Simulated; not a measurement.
# TaHg2BrO4 (element-swapped structure): how the settings move a single-point run, part 2 of 2

Question: which choices in the input matter for TaHg2BrO4 (element-swapped structure)?

Reference level DFT r2SCAN, plane waves, PAW, scalar-relativistic, no spin polarisation. Earlier steps stand in the parts before.

## (5) Variant: occupations.method tetrahedron_uncorrected, dispersion d3bj

The input, input.yaml:

```yaml
crystal:
  lattice:
    - [3.6946174, 0.00022949, -0.00020634]
    - [0.00022949, 3.69670493, 0.00029592]
    - [-0.00048615, 0.00069953, 8.7125075]
  atoms:
    - { symbol: Ta, position: [0.014369, 0.02706, 0.002982] }
    - { symbol: O, position: [0.494293, 0.973779, 0.838284] }
    - { symbol: O, position: [0.006102, 0.489703, 0.858678] }
    - { symbol: O, position: [0.455451, 0.9878, 0.157803] }
    - { symbol: O, position: [0.009847, 0.516874, 0.136734] }
    - { symbol: Br, position: [0.995685, 0.01211, 0.506787] }
    - { symbol: Hg, position: [0.480443, 0.473083, 0.742797] }
    - { symbol: Hg, position: [0.481658, 0.456709, 0.271994] }
kpoints:
  mp_grid: { grid: [5, 5, 2], shift: [0.5, 0.0, 0.0] }
magnetization:
  spin_polarized: false
scf:
  occupations: { method: tetrahedron_uncorrected }
hamiltonian:
  pseudopotentials: { kind: paw }
  xc: r2scan
  dispersion: d3bj
basis:
  ecutwfc: 500
output:
  forces: true
  stress: true
  eigenvalues: true
```

On the command line:

```console
$ dft run input.yaml --threads 1 --pin off --max-ram 2560MiB --backend cpu --events-out ev --progress --plain --runs-dir out
```

Output:

```text
Warning: the engine holds no damping parameters fitted to this dispersion correction and functional, so the run takes those fitted to r2scan beside the three-body term, which d3bj leaves out (hamiltonian.dispersion, under Limitations)
Warning: RAYON_NUM_THREADS=1 ignored (pool sized by the plan → 1); use --threads N
band count auto-derived: 52 (N_el = 84.0; filled up to band 42; 51 by the electrons, moments and atoms)
Engine: dft, aarch64-unknown-linux-gnu
Pseudopotentials: kind: paw
Pseudopotential: Ta, paw, valence charge 13, recommended cutoff 500 eV (meta_gga), Ta.paw
Pseudopotential: O, paw, valence charge 6, recommended cutoff 500 eV (meta_gga), O.paw
Pseudopotential: Br, paw, valence charge 7, recommended cutoff 500 eV (meta_gga), Br.paw
Pseudopotential: Hg, paw, valence charge 20, recommended cutoff 500 eV (meta_gga), Hg.paw
Functional definition: r2SCAN
  parameter k0 = 0.174
  parameter k1 = 0.065
  parameter a1 = 4.9479
  exchange = r2scan_x(k0 = k0, k1 = k1, a1 = a1)
  correlation = r2scan_c
Crystal: 8 atoms, lattice volume = 118.995 Å³
Basis set: ecut = 500 eV, 3007 PW (Γ), exchange–correlation on 108×108×256 points (64 copies of the dense FFT grid, shifted against one another)
Bands: 52, of which v1, the nominal top of the filled ones, is band 42 counted from 1 (41 counted from 0)
Symmetry: 1 space group operations
Space group: P1 (ITA 1), of the structure as read, at distance tolerance 4.9e-5 Å
k-points: 26 of 50 (time reversal used)
Non-local potential: Ta, projectors of the file, l = 0: 3, l = 1: 2, l = 2: 2, l = 3: 1
Non-local potential: O, projectors of the file, l = 0: 2, l = 1: 2, l = 2: 1
Non-local potential: Br, projectors of the file, l = 0: 2, l = 1: 2, l = 2: 2
Non-local potential: Hg, projectors of the file, l = 0: 3, l = 1: 2, l = 2: 2, l = 3: 1
PAW form: soft (Blöchl's): semilocal exchange-correlation on the pseudo side does not see the compensation charge
PAW frozen core: Ta, regenerated for the run's functional (the file was generated under x = pbe(κ = 0.804, μ = 0.2195149727645171), c = pbe(β = 0.06672455060314922))
PAW frozen core: O, regenerated for the run's functional (the file was generated under x = pbe(κ = 0.804, μ = 0.2195149727645171), c = pbe(β = 0.06672455060314922))
PAW frozen core: Br, regenerated for the run's functional (the file was generated under x = pbe(κ = 0.804, μ = 0.2195149727645171), c = pbe(β = 0.06672455060314922))
PAW frozen core: Hg, regenerated for the run's functional (the file was generated under x = pbe(κ = 0.804, μ = 0.2195149727645171), c = pbe(β = 0.06672455060314922))
PAW one-centre angular grid: Ta, 590 points (default); XC on 160 Gauss nodes
PAW one-centre angular grid: O, 302 points (default); XC on 160 Gauss nodes
PAW one-centre angular grid: Br, 302 points (default); XC on 160 Gauss nodes
PAW one-centre angular grid: Hg, 590 points (default); XC on 160 Gauss nodes
Initial density: superposition of atomic densities (neutral atoms: chi_scale 0, normalization atom), corrected by the library's trained network
Initial wavefunctions: pseudopotential atomic-orbital guess
Functional: x = r2scan, c = r2scan; τ floored in thin density (d = 2e-4 eV/Å³)
SCF iter   1: F=—  HF=-42664.581878 eV  |F-HF|=—  |Δ(HF+E_count)|=         —  Δρ=1.96e-2  dr2=5.98e-1  dr2_τ=4.31e-1  ethr=1.77e-3  ⟨swp⟩=6.3  Hψ=4981  notcnv=0  defer=13
preconditioner: auto → Resta (q_TF=auto, 2.574 Å⁻¹)  ε∞=6.0  [insulator: Δε(μ)=0.468 eV  Ē_g=11.800 eV  n_scr=38 (ndim 8)  ℏωp=26.4 eV  f_vac=0.012  ε∞_Penn≈6.0]
SCF iter   2: F=—  HF=-42664.610746 eV  |F-HF|=—  |Δ(HF+E_count)|=   2.89e-2  Δρ=8.74e-3  dr2=5.03e-2  dr2_τ=3.17e-2  ethr=7.12e-4  ⟨swp⟩=2.5  Hψ=2346  notcnv=0  defer=67
SCF iter   3: F=—  HF=-42664.610662 eV  |F-HF|=—  |Δ(HF+E_count)|=   8.41e-5  Δρ=4.34e-3  dr2=1.78e-2  dr2_τ=1.67e-3  ethr=5.99e-5  ⟨swp⟩=2.0  Hψ=2175  notcnv=0  defer=67
SCF iter   4: F=—  HF=-42664.610024 eV  |F-HF|=—  |Δ(HF+E_count)|=   6.39e-4  Δρ=2.19e-3  dr2=4.88e-3  dr2_τ=4.59e-4  ethr=2.12e-5  ⟨swp⟩=2.4  Hψ=1897  notcnv=0  defer=67
SCF iter   5: F=—  HF=-42664.609476 eV  |F-HF|=—  |Δ(HF+E_count)|=   5.47e-4  Δρ=6.91e-4  dr2=5.24e-4  dr2_τ=8.18e-5  ethr=5.81e-6  ⟨swp⟩=2.1  Hψ=2122  notcnv=0  defer=67
SCF iter   6: F=—  HF=-42664.609439 eV  |F-HF|=—  |Δ(HF+E_count)|=   3.76e-5  Δρ=2.06e-4  dr2=5.56e-5  dr2_τ=3.26e-6  ethr=6.24e-7  ⟨swp⟩=2.0  Hψ=2113  notcnv=0  defer=67
SCF iter   7: F=—  HF=-42664.609450 eV  |F-HF|=—  |Δ(HF+E_count)|=   1.17e-5  Δρ=5.50e-5  dr2=3.78e-6  dr2_τ=3.82e-7  ethr=6.61e-8  ⟨swp⟩=2.0  Hψ=2178  notcnv=0  defer=67
SCF iter   8: F=—  HF=-42664.609451 eV  |F-HF|=—  |Δ(HF+E_count)|=   5.95e-7  Δρ=4.16e-5  dr2=1.85e-6  dr2_τ=2.48e-7  ethr=4.50e-9  ⟨swp⟩=2.1  Hψ=2260  notcnv=0  defer=67
SCF iter   9: F=—  HF=-42664.609451 eV  |F-HF|=—  |Δ(HF+E_count)|=   2.36e-7  Δρ=8.90e-6  dr2=1.00e-7  dr2_τ=1.04e-8  ethr=2.20e-9  ⟨swp⟩=2.0  Hψ=2211  notcnv=0  defer=67
SCF iter  10: F=-42664.609451 eV  HF=-42664.609451 eV  |F-HF|=1.75e-10  |Δ(HF+E_count)|=   2.35e-8  Δρ=2.34e-6  dr2=6.61e-9  dr2_τ=7.76e-10  ethr=1.19e-10  ⟨swp⟩=8.1  Hψ=5054  notcnv=0
SCF 1 converged in 10 iterations: F = -42664.609451 eV  dr2 = 6.61e-9
SCF converged after 10 iterations
Free energy (F): -42664.609451 eV
Harris-Foulkes:  -42664.609451 eV  (|F-HF|=1.75e-10)
Internal energy: -42664.609451 eV  (E = F + TS)
E sigma→0 (E₀):  -42664.609451 eV
Fermi energy:    11.418913 eV
--- Per-component energies (eV) ---
  E_band       = -1078.000971
  E_kinetic    = 2412.091907
  E_local      = -9401.116168  (includes V_loc(G=0)·N_el)
  E_nonlocal   = 428.928001
  E_hartree    = 3964.333788
  E_xc         = -1161.970896
  E_vxc        = -1331.767463  (∫ρ·V_xc dr)
  E_paw        = -31275.858707  (= ΣΔE_a)
  E_vpaw       = -1196.624934  (= ΣTr[D̂ρ^β])
  E_aug_tail   = 0.004952  (compensation charges beyond the density's cutoff)
  E_vtau       = 81.814578  (kinetic-family band-sum trace: ∫τ·v_τ [+ j·A + Jᵃ·Aᵃ] dr)
  E_ewald      = -7628.674895
  E_disp       = -1.007340  (pairwise vdW)
  E_core_change = -1.340093  (= ΣΔE_core)
  E_smearing   = -0.000000  (= −TS)
  E_closure    = -0.000000  (closes the sum)
  Σ components = -42664.609451   (vs F -42664.609451, Δ=0.00e0)
--- Forces (eV/Å), atoms counted from 1 ---
  atom   1  Ta     0.92981247     0.03467528    -0.01634108
  atom   2  O     -0.19726970     0.21893349     4.40316994
  atom   3  O     -1.89216804    -0.89916258     4.12487976
  atom   4  O      0.08041676    -1.20001722    -4.30912853
  atom   5  O     -2.02701594    -0.72552111    -2.93538592
  atom   6  Br    -0.08040976     0.05459752    -0.32528741
  atom   7  Hg     1.76085264     0.42080446    -5.70269935
  atom   8  Hg     1.42577942     2.09563638     4.76080421
  max |Σ_I F_I| component: 5.38e-5 eV/Å
--- Stress (GPa, compression-positive) ---
       10.804077       0.980639      -0.586774
        0.980645      11.510750       3.127663
       -0.586773       3.127655       1.195548
  P = ⅓ Tr σ = 7.8368 GPa (78.368 kbar)
--- Band table (eV; the first three rows and the last of 26) ---
  k-point 0: bands = ["-104.6627", "-104.4673", "-61.0843", "-52.6595", "-52.5936", "-52.5638", "-52.4704", "-52.4253", "-52.3646", "-26.7592", "-26.7063", "-26.5584", "-9.7297", "-8.9974", "-8.2765", "-7.6448", "-3.5421", "2.9509", "3.1349", "3.1546", "3.2872", "3.4437", "3.8222", "4.2599", "4.8515", "5.2183", "5.3544", "6.0185", "6.2798", "6.4973", "7.0646", "7.2725", "7.6181", "8.5721", "9.0025", "9.3072", "9.4024", "9.8259", "9.9674", "10.0947", "10.5744", "10.8739", "11.5589", "12.3823", "13.1452", "14.8606", "15.3114", "15.9630", "16.5106", "16.9532", "19.9814", "20.4058"]
  k-point 1: bands = ["-104.6627", "-104.4673", "-61.0843", "-52.6595", "-52.5936", "-52.5638", "-52.4704", "-52.4253", "-52.3646", "-26.7592", "-26.7063", "-26.5584", "-9.7275", "-9.0008", "-8.2763", "-7.6449", "-3.5364", "2.9385", "3.0687", "3.1637", "3.2678", "3.4355", "3.8182", "4.3314", "4.8462", "5.2083", "5.3575", "5.9929", "6.3165", "6.5227", "7.2752", "7.5325", "7.6947", "8.2546", "8.7377", "9.2842", "9.3352", "9.5092", "9.7926", "10.2845", "10.5831", "10.9229", "12.0341", "12.4273", "13.3271", "14.3513", "15.1387", "16.0362", "16.7933", "18.0052", "18.3534", "19.9954"]
  k-point 2: bands = ["-104.6627", "-104.4673", "-61.0837", "-52.6598", "-52.5946", "-52.5637", "-52.4704", "-52.4270", "-52.3646", "-26.7548", "-26.7038", "-26.5926", "-9.5054", "-8.8873", "-8.2839", "-7.8187", "-3.4460", "2.9408", "3.1602", "3.3532", "3.5028", "3.5777", "4.1217", "4.4339", "4.9040", "4.9316", "5.1627", "6.1059", "6.3208", "6.7011", "7.0374", "7.3440", "7.6312", "8.0260", "8.3859", "8.5475", "8.9281", "9.3950", "9.6688", "9.8729", "10.3776", "11.0315", "12.1372", "12.6775", "13.7848", "14.6607", "15.2214", "15.6856", "16.1099", "17.4020", "20.2360", "20.5109"]
  k-point 25: bands = ["-104.6626", "-104.4672", "-61.0815", "-52.6600", "-52.5960", "-52.5665", "-52.4700", "-52.4294", "-52.3679", "-26.7941", "-26.7088", "-26.6408", "-8.7104", "-8.5287", "-8.4268", "-8.1924", "-3.0289", "2.8209", "2.9223", "3.4603", "3.7161", "4.0138", "4.4057", "5.0300", "5.2700", "5.4165", "5.5405", "5.5737", "5.7863", "6.3741", "6.6735", "6.8039", "6.9606", "7.3966", "7.8995", "8.0677", "8.7887", "8.9077", "9.4485", "9.5894", "10.6621", "11.4189", "12.0452", "12.6167", "13.1689", "14.0917", "14.7581", "15.3935", "15.4890", "18.2959", "18.8781", "20.3293"]
```

Wall time 47 s (1 thread of Arm Neoverse V1, shared host); peak memory 0.57 GiB.

The energy moves by -126.1 meV/atom, nearly all of it the dispersion term itself (-125.9 meV/atom); that offset belongs to the model and is no gain or loss of stability; the pressure goes from 9.2 to 7.8 GPa, the gap on the mesh goes from 0.17 to 0.14 eV and the largest force goes from 5.92 to 5.98 eV/Å. The damping parameters are borrowed, as the log notes.

## (6) Variant: n_extra_bands 4

The input, input.yaml:

```yaml
crystal:
  lattice:
    - [3.6946174, 0.00022949, -0.00020634]
    - [0.00022949, 3.69670493, 0.00029592]
    - [-0.00048615, 0.00069953, 8.7125075]
  atoms:
    - { symbol: Ta, position: [0.014369, 0.02706, 0.002982] }
    - { symbol: O, position: [0.494293, 0.973779, 0.838284] }
    - { symbol: O, position: [0.006102, 0.489703, 0.858678] }
    - { symbol: O, position: [0.455451, 0.9878, 0.157803] }
    - { symbol: O, position: [0.009847, 0.516874, 0.136734] }
    - { symbol: Br, position: [0.995685, 0.01211, 0.506787] }
    - { symbol: Hg, position: [0.480443, 0.473083, 0.742797] }
    - { symbol: Hg, position: [0.481658, 0.456709, 0.271994] }
kpoints:
  mp_grid: { grid: [5, 5, 2], shift: [0.5, 0.0, 0.0] }
magnetization:
  spin_polarized: false
scf:
  occupations: { method: fermi_dirac }
  n_extra_bands: 4
hamiltonian:
  pseudopotentials: { kind: paw }
  xc: r2scan
basis:
  ecutwfc: 500
output:
  forces: true
  stress: true
  eigenvalues: true
```

On the command line:

```console
$ dft run input.yaml --threads 1 --pin off --max-ram 2560MiB --backend cpu --events-out ev --progress --plain --runs-dir out
```

Output, shortened:

```text
Warning: RAYON_NUM_THREADS=1 ignored (pool sized by the plan → 1); use --threads N
scf.n_extra_bands = 4 over 42 filled bands (N_el = 84.0): the run solves 46 bands
[...]
[... 6 set-up lines as earlier in the session ...]
[...]
Crystal: 8 atoms, lattice volume = 118.995 Å³
Basis set: ecut = 500 eV, 3007 PW (Γ), exchange–correlation on 108×108×256 points (64 copies of the dense FFT grid, shifted against one another)
Bands: 46, of which v1, the nominal top of the filled ones, is band 42 counted from 1 (41 counted from 0)
[...]
SCF converged after 9 iterations
Free energy (F): -42663.611845 eV
[...]
E sigma→0 (E₀):  -42663.600442 eV
Entropy (-TS):   -0.022805 eV (-2.851 meV/atom)
Fermi energy:    11.533440 eV
[...]
--- Forces (eV/Å), atoms counted from 1 ---
  atom   1  Ta     0.90428187     0.00621321     0.05564999
  atom   2  O     -0.19045016     0.22600131     4.38309377
  atom   3  O     -1.87984746    -0.86604048     4.00009107
  atom   4  O      0.11265736    -1.20586210    -4.27691877
  atom   5  O     -2.03826229    -0.72114026    -2.97879174
  atom   6  Br    -0.08201691     0.05157681    -0.31208577
  atom   7  Hg     1.74835339     0.41341575    -5.63946085
  atom   8  Hg     1.42529120     2.09583597     4.76836207
[...]
--- Stress (GPa, compression-positive) ---
       12.025592       0.985709      -0.532504
        0.985714      12.924188       3.055080
       -0.532503       3.055071       2.628990
  P = ⅓ Tr σ = 9.1929 GPa (91.929 kbar)
--- Band table (eV; the first three rows and the last of 26) ---
[...]
```

Run time: 42 s. Hardware: 1 thread of Arm Neoverse V1, shared host; peak memory 0.58 GiB.

Energy and cycle count are those of the reference, so the change (band count) left the result and the number of cycles as they were.

## (7) Comparison

What follows sums up all 2 parts.

| run | ending | energy change | pressure (GPa) | gap (eV) | force (eV/Å) | cycles | time |
| --- | --- | --- | --- | --- | --- | --- | --- |
| reference | converged | 0 | 9.2 | 0.17 | 5.92 | 9 | 45 s |
| 1: mp_grid.shift [0.5, 0.5, 0.5] | converged | -0.2 meV/atom | 9.2 | 0.48 | 5.96 | 9 | 45 s |
| 2: n_extra_bands 8 | converged | 0.0 meV/atom | 9.2 | 0.17 | 5.92 | 9 | 44 s |
| 3: occupations.method tetrahedron_uncorrected, dispersion d3bj | converged | -126.1 meV/atom (σ→0) (offset of the dispersion model) | 7.8 | 0.14 | 5.98 | 10 | 47 s |
| 4: n_extra_bands 4 | converged | 0.0 meV/atom | 9.2 | 0.17 | 5.92 | 9 | 42 s |

Residual by cycle in the longest SCF loop of each run; runs are numbered as in the table. The quantity is the density residual dr2, in eV.

```
cycle  reference    run 1    run 2    run 3    run 4
    1      0.578    0.589    0.578    0.598    0.578
    2     0.0491   0.0494   0.0463   0.0503    0.041
    3     0.0289   0.0372   0.0286   0.0178   0.0276
    4    0.00265  0.00293  0.00221  0.00488  0.00225
    5     1.6e-4   4.2e-4   1.8e-4   5.2e-4   1.9e-4
    6     9.7e-6   2.2e-5   1.0e-5   5.6e-5   1.0e-5
    7     1.3e-6   1.3e-6   1.1e-6   3.8e-6   9.7e-7
    8     2.3e-7   4.5e-7   2.1e-7   1.9e-6   2.1e-7
    9     1.6e-8   4.0e-8   1.1e-8   1.0e-7   1.2e-8
   10          -        -        -   6.6e-9        -
```

What this shows: Of the converged runs whose energies compare with the reference's, «mp_grid.shift [0.5, 0.5, 0.5]» moves the energy most (-0.2 meV/atom). The pressure spans 7.8 to 9.2 GPa over the reference and the converged variants. The gap spans 0.14 to 0.48 eV over the reference and the converged variants (gaps read on unlike meshes, which can miss the band edges). The gap of the reference lacks spin-orbit coupling, though the cell holds Ta and Hg.

The reference is no final answer either: spin-orbit coupling, which can shrink the gap with elements this heavy, is left out; the cell is far from equilibrium (9 GPa, forces up to 5.9 eV/Å), so its values aren't those of the relaxed material; the structure is made up and not relaxed.
